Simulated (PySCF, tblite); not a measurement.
# BAsH₃+: diradical character, part 4 of 4

tblite 0.8.0 and PySCF 2.14.0. Atoms count from 0. Earlier steps stand in the parts before.

## 15. Diradical character: CAM-B3LYP/def2-TZVP, geometry of multiplicity 1

Job settings and geometry (Å):

```
{"job": {"kind": "bs", "xc": "CAM-B3LYP", "basis": "def2-TZVP", "rks": true, "grid": 1}, "charge": 1, "high_spin_multiplicity": 3}
As     1.184057    -0.500397    -0.735258
B     -0.591327     0.066531    -0.115964
H      1.674083     0.036651     0.623577
H     -1.038961     1.170623    -0.322051
H     -1.210608    -0.767603     0.515425
```

Method: CAM-B3LYP/def2-TZVP high-spin, broken-symmetry and restricted single points, gas phase.

The program printed:

```text
high-spin state, multiplicity 3
final grid: 19928 points
cycle   1  E = -2262.1935736843  dE = -1.834e-02  |g| = 1.230e-01  |ddm| = 2.092e-01
cycle   2  E = -2262.1949036722  dE = -1.330e-03  |g| = 1.018e-01  |ddm| = 1.080e-01
cycle   3  E = -2262.1962557539  dE = -1.352e-03  |g| = 8.083e-03  |ddm| = 4.183e-02
cycle   4  E = -2262.1963973027  dE = -1.415e-04  |g| = 4.392e-03  |ddm| = 1.992e-02
cycle   5  E = -2262.1964515854  dE = -5.428e-05  |g| = 1.784e-03  |ddm| = 1.197e-02
cycle   6  E = -2262.1964735199  dE = -2.193e-05  |g| = 1.174e-03  |ddm| = 9.003e-03
cycle   7  E = -2262.1964810263  dE = -7.506e-06  |g| = 4.982e-04  |ddm| = 5.350e-03
cycle   8  E = -2262.1964832454  dE = -2.219e-06  |g| = 2.281e-04  |ddm| = 3.445e-03
cycle   9  E = -2262.1964835340  dE = -2.886e-07  |g| = 7.433e-05  |ddm| = 1.278e-03
cycle  10  E = -2262.1964835596  dE = -2.562e-08  |g| = 2.551e-05  |ddm| = 3.621e-04
cycle  11  E = -2262.1964835618  dE = -2.166e-09  |g| = 1.002e-05  |ddm| = 8.887e-05
converged SCF energy = -2262.1964835618

broken-symmetry state, M_S = 0, start: spins of the second site flipped
final grid: 19928 points
cycle   1  E = -2262.2073252198  dE = -2.633e-02  |g| = 5.059e-02  |ddm| = 2.716e-01
cycle   2  E = -2262.2224320032  dE = -1.511e-02  |g| = 3.757e-02  |ddm| = 1.950e-01
cycle   3  E = -2262.2326162460  dE = -1.018e-02  |g| = 3.429e-02  |ddm| = 1.529e-01
cycle   4  E = -2262.2391358989  dE = -6.520e-03  |g| = 2.728e-02  |ddm| = 1.162e-01
cycle   5  E = -2262.2479248106  dE = -8.789e-03  |g| = 1.487e-02  |ddm| = 2.546e-01
cycle   6  E = -2262.2486485832  dE = -7.238e-04  |g| = 9.178e-03  |ddm| = 3.877e-02
cycle   7  E = -2262.2495709393  dE = -9.224e-04  |g| = 6.785e-03  |ddm| = 7.501e-02
cycle   8  E = -2262.2500565243  dE = -4.856e-04  |g| = 4.624e-03  |ddm| = 5.544e-02
cycle   9  E = -2262.2504110109  dE = -3.545e-04  |g| = 2.244e-03  |ddm| = 6.949e-02
cycle  10  E = -2262.2504993188  dE = -8.831e-05  |g| = 1.068e-03  |ddm| = 4.349e-02
cycle  11  E = -2262.2505087898  dE = -9.471e-06  |g| = 4.103e-04  |ddm| = 1.571e-02
cycle  12  E = -2262.2505094696  dE = -6.798e-07  |g| = 2.237e-04  |ddm| = 1.848e-03
cycle  13  E = -2262.2505096532  dE = -1.836e-07  |g| = 8.555e-05  |ddm| = 9.731e-04
cycle  14  E = -2262.2505096789  dE = -2.571e-08  |g| = 4.667e-05  |ddm| = 3.505e-04
cycle  15  E = -2262.2505096827  dE = -3.791e-09  |g| = 2.278e-05  |ddm| = 3.371e-04
converged SCF energy = -2262.2505096827

<S^2> high spin = 2.0075, broken symmetry = 0.0000
E(HS) - E(BS) = 11857.36 cm-1
J_noodleman = -11857.36 cm-1
J_unprojected = -5928.68 cm-1
J_yamaguchi = -5906.53 cm-1

restricted closed-shell singlet
final grid: 19928 points
cycle   1  E = -2262.2471659312  dE = -6.669e-03  |g| = 1.023e-01  |ddm| = 2.715e-01
cycle   2  E = -2262.2484119221  dE = -1.246e-03  |g| = 9.319e-02  |ddm| = 1.581e-01
cycle   3  E = -2262.2504907307  dE = -2.079e-03  |g| = 1.050e-02  |ddm| = 6.825e-02
cycle   4  E = -2262.2505066560  dE = -1.593e-05  |g| = 1.673e-03  |ddm| = 6.901e-03
cycle   5  E = -2262.2505094003  dE = -2.744e-06  |g| = 4.771e-04  |ddm| = 3.362e-03
cycle   6  E = -2262.2505096633  dE = -2.630e-07  |g| = 9.880e-05  |ddm| = 1.203e-03
cycle   7  E = -2262.2505096820  dE = -1.865e-08  |g| = 4.091e-05  |ddm| = 3.688e-04
cycle   8  E = -2262.2505096856  dE = -3.664e-09  |g| = 1.783e-05  |ddm| = 1.616e-04
converged SCF energy = -2262.2505096856
```

It took 6.3 s on 1 thread of Arm Neoverse V1, shared host.

The broken-symmetry state collapsed to a closed shell, so its J has no meaning.

From this job:

| quantity | value |
| --- | --- |
| closed shell less high spin | -33.9 kcal/mol |

## 16. Diradical character: TPSS/def2-TZVP, geometry of multiplicity 1

Job settings and geometry (Å):

```
{"job": {"kind": "bs", "xc": "TPSS", "basis": "def2-TZVP", "rks": true, "grid": 2}, "charge": 1, "high_spin_multiplicity": 3}
As     1.184057    -0.500397    -0.735258
B     -0.591327     0.066531    -0.115964
H      1.674083     0.036651     0.623577
H     -1.038961     1.170623    -0.322051
H     -1.210608    -0.767603     0.515425
```

Level: TPSS/def2-TZVP high-spin, broken-symmetry and restricted single points, gas phase.

The program printed:

```text
high-spin state, multiplicity 3
final grid: 40400 points
cycle   1  E = -2262.0629992132  dE = -2.070e-02  |g| = 1.786e-01  |ddm| = 2.868e-01
cycle   2  E = -2262.0636025801  dE = -6.034e-04  |g| = 1.690e-01  |ddm| = 1.757e-01
cycle   3  E = -2262.0679599614  dE = -4.357e-03  |g| = 9.712e-03  |ddm| = 8.581e-02
cycle   4  E = -2262.0680126177  dE = -5.266e-05  |g| = 4.145e-03  |ddm| = 1.301e-02
cycle   5  E = -2262.0680245385  dE = -1.192e-05  |g| = 2.678e-03  |ddm| = 9.747e-03
cycle   6  E = -2262.0680300881  dE = -5.550e-06  |g| = 4.874e-04  |ddm| = 3.329e-03
cycle   7  E = -2262.0680303069  dE = -2.188e-07  |g| = 2.172e-04  |ddm| = 8.901e-04
cycle   8  E = -2262.0680303455  dE = -3.865e-08  |g| = 7.387e-05  |ddm| = 3.567e-04
cycle   9  E = -2262.0680303502  dE = -4.681e-09  |g| = 1.807e-05  |ddm| = 9.640e-05
converged SCF energy = -2262.0680303502

broken-symmetry state, M_S = 0, start: spins of the second site flipped
final grid: 40400 points
cycle   1  E = -2262.1077787996  dE = -5.622e-02  |g| = 1.070e-01  |ddm| = 9.326e-01
cycle   2  E = -2262.0980640935  dE =  9.715e-03  |g| = 1.504e-01  |ddm| = 2.527e-01
cycle   3  E = -2262.1160761660  dE = -1.801e-02  |g| = 4.478e-02  |ddm| = 1.854e-01
cycle   4  E = -2262.1176253659  dE = -1.549e-03  |g| = 1.194e-02  |ddm| = 5.018e-02
cycle   5  E = -2262.1177127080  dE = -8.734e-05  |g| = 4.822e-03  |ddm| = 1.849e-02
cycle   6  E = -2262.1177463212  dE = -3.361e-05  |g| = 1.700e-03  |ddm| = 1.130e-02
cycle   7  E = -2262.1177613209  dE = -1.500e-05  |g| = 1.123e-03  |ddm| = 1.040e-02
cycle   8  E = -2262.1177701665  dE = -8.846e-06  |g| = 6.828e-04  |ddm| = 1.068e-02
cycle   9  E = -2262.1177728772  dE = -2.711e-06  |g| = 2.221e-04  |ddm| = 7.299e-03
cycle  10  E = -2262.1177731240  dE = -2.469e-07  |g| = 1.081e-04  |ddm| = 2.166e-03
cycle  11  E = -2262.1177731512  dE = -2.715e-08  |g| = 5.544e-05  |ddm| = 6.157e-04
cycle  12  E = -2262.1177731559  dE = -4.706e-09  |g| = 2.536e-05  |ddm| = 2.334e-04
converged SCF energy = -2262.1177731559

<S^2> high spin = 2.0068, broken symmetry = 0.0000
E(HS) - E(BS) = 10917.28 cm-1
J_noodleman = -10917.28 cm-1
J_unprojected = -5458.64 cm-1
J_yamaguchi = -5440.03 cm-1

restricted closed-shell singlet
final grid: 40400 points
cycle   1  E = -2262.0785096298  dE =  2.776e-02  |g| = 2.948e-01  |ddm| = 4.760e-01
cycle   2  E = -2261.9830053947  dE =  9.550e-02  |g| = 5.918e-01  |ddm| = 8.180e-01
cycle   3  E = -2262.1157209523  dE = -1.327e-01  |g| = 6.136e-02  |ddm| = 5.228e-01
cycle   4  E = -2262.1176051854  dE = -1.884e-03  |g| = 1.933e-02  |ddm| = 9.078e-02
cycle   5  E = -2262.1177664014  dE = -1.612e-04  |g| = 5.523e-03  |ddm| = 2.560e-02
cycle   6  E = -2262.1177728319  dE = -6.430e-06  |g| = 9.537e-04  |ddm| = 5.170e-03
cycle   7  E = -2262.1177731481  dE = -3.162e-07  |g| = 1.376e-04  |ddm| = 9.531e-04
cycle   8  E = -2262.1177731549  dE = -6.856e-09  |g| = 6.325e-05  |ddm| = 2.125e-04
converged SCF energy = -2262.1177731549
```

It took 16 s on 1 thread of Arm Neoverse V1, shared host.

The broken-symmetry state collapsed to a closed shell, so its J has no meaning.

In short:

| quantity | value |
| --- | --- |
| closed shell less high spin | -31.2 kcal/mol |

## 17. Diradical character: CASSCF and SC-NEVPT2/def2-TZVP (2,2) in acetonitrile, geometry of multiplicity 1

Job settings and geometry (Å):

```
{"job": {"kind": "cas", "basis": "def2-TZVP", "active": "natural", "max": 8, "orbitals": "low", "solvent": "acetonitrile"}, "charge": 1, "high_spin_multiplicity": 3}
As     1.184057    -0.500397    -0.735258
B     -0.591327     0.066531    -0.115964
H      1.674083     0.036651     0.623577
H     -1.038961     1.170623    -0.322051
H     -1.210608    -0.767603     0.515425
```

Level: CASSCF and SC-NEVPT2/def2-TZVP spin states, IEF-PCM acetonitrile.

The program printed:

```text
start orbitals: natural orbitals of the high-spin HF determinant (converged)
active space: 2 electrons in 2 orbitals, 19 closed; orbitals optimised for multiplicities 1
macro   0  E = -2260.3903205851  dE =  0.000e+00  |g| = 2.680e-01
macro   1  E = -2260.4042309981  dE = -1.391e-02  |g| = 6.344e-02
macro   2  E = -2260.4058877054  dE = -1.657e-03  |g| = 1.660e-01
macro   3  E = -2260.4099368702  dE = -4.049e-03  |g| = 4.608e-02
macro   4  E = -2260.4102704678  dE = -3.336e-04  |g| = 1.611e-02
macro   5  E = -2260.4103737315  dE = -1.033e-04  |g| = 9.712e-03
macro   6  E = -2260.4103865619  dE = -1.283e-05  |g| = 5.602e-03
macro   7  E = -2260.4103902087  dE = -3.647e-06  |g| = 1.985e-03
macro   8  E = -2260.4103905850  dE = -3.762e-07  |g| = 1.024e-03
macro   9  E = -2260.4103906847  dE = -9.979e-08  |g| = 4.064e-04
macro  10  E = -2260.4103907036  dE = -1.887e-08  |g| = 2.041e-04
CASSCF converged, mean energy = -2260.4103907036
2S+1 = 3  root 0  E(CAS) = -2260.21819956  E(NEVPT2) = -2260.58704204  occupations 1.000 1.000
2S+1 = 1  root 0  E(CAS) = -2260.41039070  E(NEVPT2) = -2260.71408105  occupations 1.942 0.058
2S+1 = 1  root 1  E(CAS) = -2259.99983464  E(NEVPT2) = -2260.54516147  occupations 1.000 1.000
2S+1 = 1  root 2  E(CAS) = -2259.76015456  E(NEVPT2) = -2260.33853722  occupations 1.942 0.058
D(spin-spin) = -0.5771 cm-1, E/D = 0.013
D(spin-orbit) = 0.3100 cm-1, D(total) = -0.7321 cm-1, E/D = 0.222
```

Wall time 3.3 s (1 thread of Arm Neoverse V1, shared host).

The solvent's field is frozen at that of the high-spin determinant; only differences between these total energies have meaning.

J and the spin gap of this run are not to be taken as properties: the orbitals were optimised for multiplicity 1 alone, so the other state lies too high.

## 18. Diradical character: PBE/def2-TZVP, grid 1, geometry of multiplicity 1

Job settings and geometry (Å):

```
{"job": {"kind": "bs", "xc": "PBE", "basis": "def2-TZVP", "rks": true, "grid": 1}, "charge": 1, "high_spin_multiplicity": 3}
As     1.184057    -0.500397    -0.735258
B     -0.591327     0.066531    -0.115964
H      1.674083     0.036651     0.623577
H     -1.038961     1.170623    -0.322051
H     -1.210608    -0.767603     0.515425
```

Method: PBE/def2-TZVP high-spin, broken-symmetry and restricted single points, gas phase.

The program printed:

```text
high-spin state, multiplicity 3
final grid: 19928 points
cycle   1  E = -2261.6721136146  dE = -4.027e-01  |g| = 4.356e-01  |ddm| = 1.343e+00
cycle   2  E = -2261.5992691684  dE =  7.284e-02  |g| = 6.032e-01  |ddm| = 7.309e-01
cycle   3  E = -2261.7006216263  dE = -1.014e-01  |g| = 1.159e-01  |ddm| = 5.542e-01
cycle   4  E = -2261.7124220388  dE = -1.180e-02  |g| = 2.646e-02  |ddm| = 1.816e-01
cycle   5  E = -2261.7128990246  dE = -4.770e-04  |g| = 1.019e-02  |ddm| = 3.678e-02
cycle   6  E = -2261.7129837676  dE = -8.474e-05  |g| = 2.190e-03  |ddm| = 1.354e-02
cycle   7  E = -2261.7129872146  dE = -3.447e-06  |g| = 7.877e-04  |ddm| = 2.938e-03
cycle   8  E = -2261.7129876877  dE = -4.731e-07  |g| = 2.217e-04  |ddm| = 9.977e-04
cycle   9  E = -2261.7129877388  dE = -5.103e-08  |g| = 3.374e-05  |ddm| = 3.150e-04
cycle  10  E = -2261.7129877401  dE = -1.372e-09  |g| = 2.028e-05  |ddm| = 9.631e-05
converged SCF energy = -2261.7129877401

broken-symmetry state, M_S = 0, start: spins of the second site flipped
final grid: 19928 points
cycle   1  E = -2261.7559070340  dE = -5.704e-02  |g| = 1.120e-01  |ddm| = 9.340e-01
cycle   2  E = -2261.7319692722  dE =  2.394e-02  |g| = 1.986e-01  |ddm| = 2.947e-01
cycle   3  E = -2261.7645938492  dE = -3.262e-02  |g| = 4.856e-02  |ddm| = 2.306e-01
cycle   4  E = -2261.7664548431  dE = -1.861e-03  |g| = 1.368e-02  |ddm| = 5.605e-02
cycle   5  E = -2261.7665361084  dE = -8.127e-05  |g| = 5.063e-03  |ddm| = 1.675e-02
cycle   6  E = -2261.7665601160  dE = -2.401e-05  |g| = 1.170e-03  |ddm| = 8.058e-03
cycle   7  E = -2261.7665636544  dE = -3.538e-06  |g| = 6.945e-04  |ddm| = 4.359e-03
cycle   8  E = -2261.7665652910  dE = -1.637e-06  |g| = 3.996e-04  |ddm| = 3.444e-03
cycle   9  E = -2261.7665660949  dE = -8.039e-07  |g| = 1.214e-04  |ddm| = 3.559e-03
cycle  10  E = -2261.7665661640  dE = -6.913e-08  |g| = 7.539e-05  |ddm| = 1.121e-03
cycle  11  E = -2261.7665661717  dE = -7.724e-09  |g| = 2.861e-05  |ddm| = 2.727e-04
converged SCF energy = -2261.7665661717

<S^2> high spin = 2.0049, broken symmetry = 0.0000
E(HS) - E(BS) = 11759.11 cm-1
J_noodleman = -11759.11 cm-1
J_unprojected = -5879.55 cm-1
J_yamaguchi = -5865.28 cm-1

restricted closed-shell singlet
final grid: 19928 points
cycle   1  E = -2261.7011166766  dE =  5.259e-02  |g| = 3.811e-01  |ddm| = 5.519e-01
cycle   2  E = -2261.4076892009  dE =  2.934e-01  |g| = 9.708e-01  |ddm| = 1.167e+00
cycle   3  E = -2261.7588372983  dE = -3.511e-01  |g| = 1.199e-01  |ddm| = 8.238e-01
cycle   4  E = -2261.7657907213  dE = -6.953e-03  |g| = 4.439e-02  |ddm| = 1.738e-01
cycle   5  E = -2261.7665406730  dE = -7.500e-04  |g| = 1.151e-02  |ddm| = 5.259e-02
cycle   6  E = -2261.7665636565  dE = -2.298e-05  |g| = 2.340e-03  |ddm| = 9.979e-03
cycle   7  E = -2261.7665660940  dE = -2.437e-06  |g| = 4.231e-04  |ddm| = 2.673e-03
cycle   8  E = -2261.7665661595  dE = -6.553e-08  |g| = 1.826e-04  |ddm| = 6.376e-04
cycle   9  E = -2261.7665661730  dE = -1.354e-08  |g| = 1.013e-05  |ddm| = 2.034e-04
cycle  10  E = -2261.7665661731  dE = -5.912e-11  |g| = 3.525e-06  |ddm| = 1.375e-05
converged SCF energy = -2261.7665661731
```

Run time: 8.6 s. Hardware: 1 thread of Arm Neoverse V1, shared host.

The broken-symmetry state collapsed to a closed shell, so its J has no meaning.

In short:

| quantity | value |
| --- | --- |
| closed shell less high spin | -33.6 kcal/mol |

## 19. Spin gaps side by side

J for H = −2J S1·S2; the gap is low spin less high spin (projected; unprojected where the broken-symmetry state collapsed; or NEVPT2):

| step | level | geometry | J (cm⁻¹) | gap (kcal/mol) | time |
| --- | --- | --- | --- | --- | --- |
| 5 | CASSCF and SC-NEVPT2/def2-TZVP (2,2) | geometry of multiplicity 3 | 2276 | 13.0 | 3.4 s |
| 7 | HF/def2-TZVP | geometry of multiplicity 3 | 2633 | 15.1 | 1.7 s |
| 8 | CAM-B3LYP/def2-TZVP | geometry of multiplicity 3 | 1318 | 7.6 | 6.3 s |
| 9 | TPSS/def2-TZVP | geometry of multiplicity 3 | 2223 | 12.7 | 43 s |
| 11 | PBE/def2-TZVP, grid 1 | geometry of multiplicity 3 | 2058 | 11.8 | 29 s |
| 12 | CASSCF and SC-NEVPT2/def2-TZVP (2,2) | geometry of multiplicity 1 | – | -32.5 | 3.3 s |
| 15 | CAM-B3LYP/def2-TZVP | geometry of multiplicity 1 | – | -33.9 | 6.3 s |
| 16 | TPSS/def2-TZVP | geometry of multiplicity 1 | – | -31.2 | 16 s |
| 18 | PBE/def2-TZVP, grid 1 | geometry of multiplicity 1 | – | -33.6 | 8.6 s |

CASSCF times leave out a start SCF that an earlier step had already made.

## 20. Results

What follows sums up all 4 parts.

| quantity | value |
| --- | --- |
| J (CASSCF) (step 5, CASSCF and SC-NEVPT2/def2-TZVP (2,2), geometry of multiplicity 3) | 2840 cm⁻¹ |
| J (NEVPT2) (step 5, CASSCF and SC-NEVPT2/def2-TZVP (2,2), geometry of multiplicity 3) | 2276 cm⁻¹ |
| low less high spin (NEVPT2) (step 5, CASSCF and SC-NEVPT2/def2-TZVP (2,2), geometry of multiplicity 3) | 13.0 kcal/mol |
| diradical index y0 (step 5, CASSCF and SC-NEVPT2/def2-TZVP (2,2), geometry of multiplicity 3) | 0.24 |
| J (geometry of multiplicity 3) | 1318 (CAM-B3LYP/def2-TZVP) to 2633 cm⁻¹ (HF/def2-TZVP) |
| relaxed multiplicity 1 less 3 (PBE0-D3(BJ)/def2-SVP, unprojected, ⟨S²⟩ 0.00 and 2.00) | -11.8 kcal/mol |

The second-order spin-orbit part of D is doubtful here. Step 6 is set aside for J and the spin gap: the orbitals were optimised for multiplicity 3 alone, so the other state lies too high. Step 10 is set aside for J and the spin gap: the orbitals were optimised for multiplicity 1 alone, so the other state lies too high. Step 14 is set aside for J and the spin gap: the broken-symmetry state has ⟨S²⟩ 0.22 where antiparallel sites give about 1.0, so the electrons meant to stay apart are largely paired. The levels (geometry of multiplicity 3) with a meaningful J put the high-spin state lower (ferromagnetic coupling), from 1318 to 2633 cm⁻¹. In step 12 y0 is under 0.15: in the low-spin state the magnetic electrons pair up in one orbital, so J is a formal number and only the gap is given.
